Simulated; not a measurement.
**BaAu3: a trial structure relaxed**

Where does this trial cell of BaAu3 go when cell and atoms are let free?

Method: DFT PBE, scalar-relativistic, plane waves, PAW.

1 further run of the same task is left out (it didn't finish).

## 1. The structure to begin with

Symmetry: P4/mmm, No. 123, tetragonal system. The conventional cell has a = 3.823 Å, b = 3.823 Å, c = 7.647 Å, α = 90.00°, β = 90.00°, γ = 90.00°. Around Ba (site symmetry 4/mmm) lie 8 Au at 3.31 Å. Around Au (site symmetry 4mm) lie 4 Au at 3.31 Å and 4 Ba at 3.31 Å. Around Au (site symmetry 4/mmm) lie 8 Au at 3.31 Å.

Structure file:

```cif
data_structure
_symmetry_space_group_name_H-M 'P 1'
_symmetry_Int_Tables_number 1
_cell_length_a 3.8235
_cell_length_b 3.8235
_cell_length_c 7.6469
_cell_angle_alpha 90.000
_cell_angle_beta 90.000
_cell_angle_gamma 90.000
_cell_volume 111.79
loop_
_atom_site_label
_atom_site_type_symbol
_atom_site_fract_x
_atom_site_fract_y
_atom_site_fract_z
_atom_site_occupancy
Ba1 Ba 0.00000 0.00000 0.00000 1
Au1 Au 0.50000 0.50000 0.75000 1
Au2 Au 0.00000 0.00000 0.50000 1
Au3 Au 0.50000 0.50000 0.25000 1
```

Recipe of the guess: ordered superstructure of bcc (P4/mmm, No. 123). Its size is a rough estimate.

## 2. The guess as it stands, on a coarse mesh

input.yaml

```yaml
crystal:
  lattice:
    - [3.82345956, 0.0, 0.0]
    - [0.0, 3.82345956, 0.0]
    - [0.0, 0.0, 7.64691913]
  atoms:
    - { symbol: Ba, position: [0.0, 0.0, 0.0] }
    - { symbol: Au, position: [0.5, 0.5, 0.75] }
    - { symbol: Au, position: [0.0, 0.0, 0.5] }
    - { symbol: Au, position: [0.5, 0.5, 0.25] }
basis:
  ecutwfc: 420
kpoints:
  mp_grid: { grid: [4, 4, 2] }
hamiltonian:
  xc: pbe
scf:
  occupations: { method: gaussian, width: 0.1 }
  lower_state_search: "off"
output:
  forces: true
  stress: true
  eigenvalues: true
```

The run is started by

```
dft run input.yaml --threads 1 --pin off --max-ram 2048MiB --backend cpu --events-out ev --progress --plain --runs-dir out
```

Log, shortened:

```text
Warning: RAYON_NUM_THREADS=1 ignored (pool sized by the plan → 1); use --threads N
[...]
Pseudopotentials: kind: paw
Pseudopotential: Ba, paw, valence charge 10, recommended cutoff 420 eV (normal), Ba.paw
Pseudopotential: Au, paw, valence charge 19, recommended cutoff 420 eV (normal), Au.paw
Functional definition: PBE
[...]
Crystal: 4 atoms, lattice volume = 111.789 Å³
Basis set: ecut = 420 eV, 2153 PW (Γ), exchange–correlation on 54×54×108 points (8 copies of the dense FFT grid, shifted against one another)
Bands: 41, of which v1, the nominal top of the filled ones, is band 34 counted from 1 (33 counted from 0)
Symmetry: 16 space group operations
Space group: P4/mmm (ITA 123), of the structure as read, at distance tolerance 4.8e-5 Å
[...]
SCF converged after 7 iterations
Free energy (F): -45398.038624 eV
[...]
E sigma→0 (E₀):  -45398.031185 eV
Entropy (-TS):   -0.014878 eV (-3.719 meV/atom)
Fermi energy:    11.143949 eV
[...]
--- Forces (eV/Å), atoms counted from 1 ---
  atom   1  Ba     0.00000000    -0.00000000     0.00000000
  atom   2  Au     0.00000000     0.00000000    -0.97025639
  atom   3  Au     0.00000000     0.00000000     0.00000000
  atom   4  Au     0.00000000     0.00000000     0.97025639
[...]
--- Stress (GPa, compression-positive) ---
       -1.714040       0.000000       0.000000
        0.000000      -1.714040       0.000000
        0.000000       0.000000      -5.195442
  P = ⅓ Tr σ = -2.8745 GPa (-28.745 kbar)
--- Band table (eV; the first three rows and the last of 12) ---
[...]
```

Wall time 3.5 s (1 thread of Arm Neoverse V1, shared host); peak memory 0.36 GiB.

From the probe: pressure -2.9 GPa, largest force 0.97 eV/Å, gap on this mesh none (metal). A cheap, loose relaxation comes first.

[end of part 1 of 3]
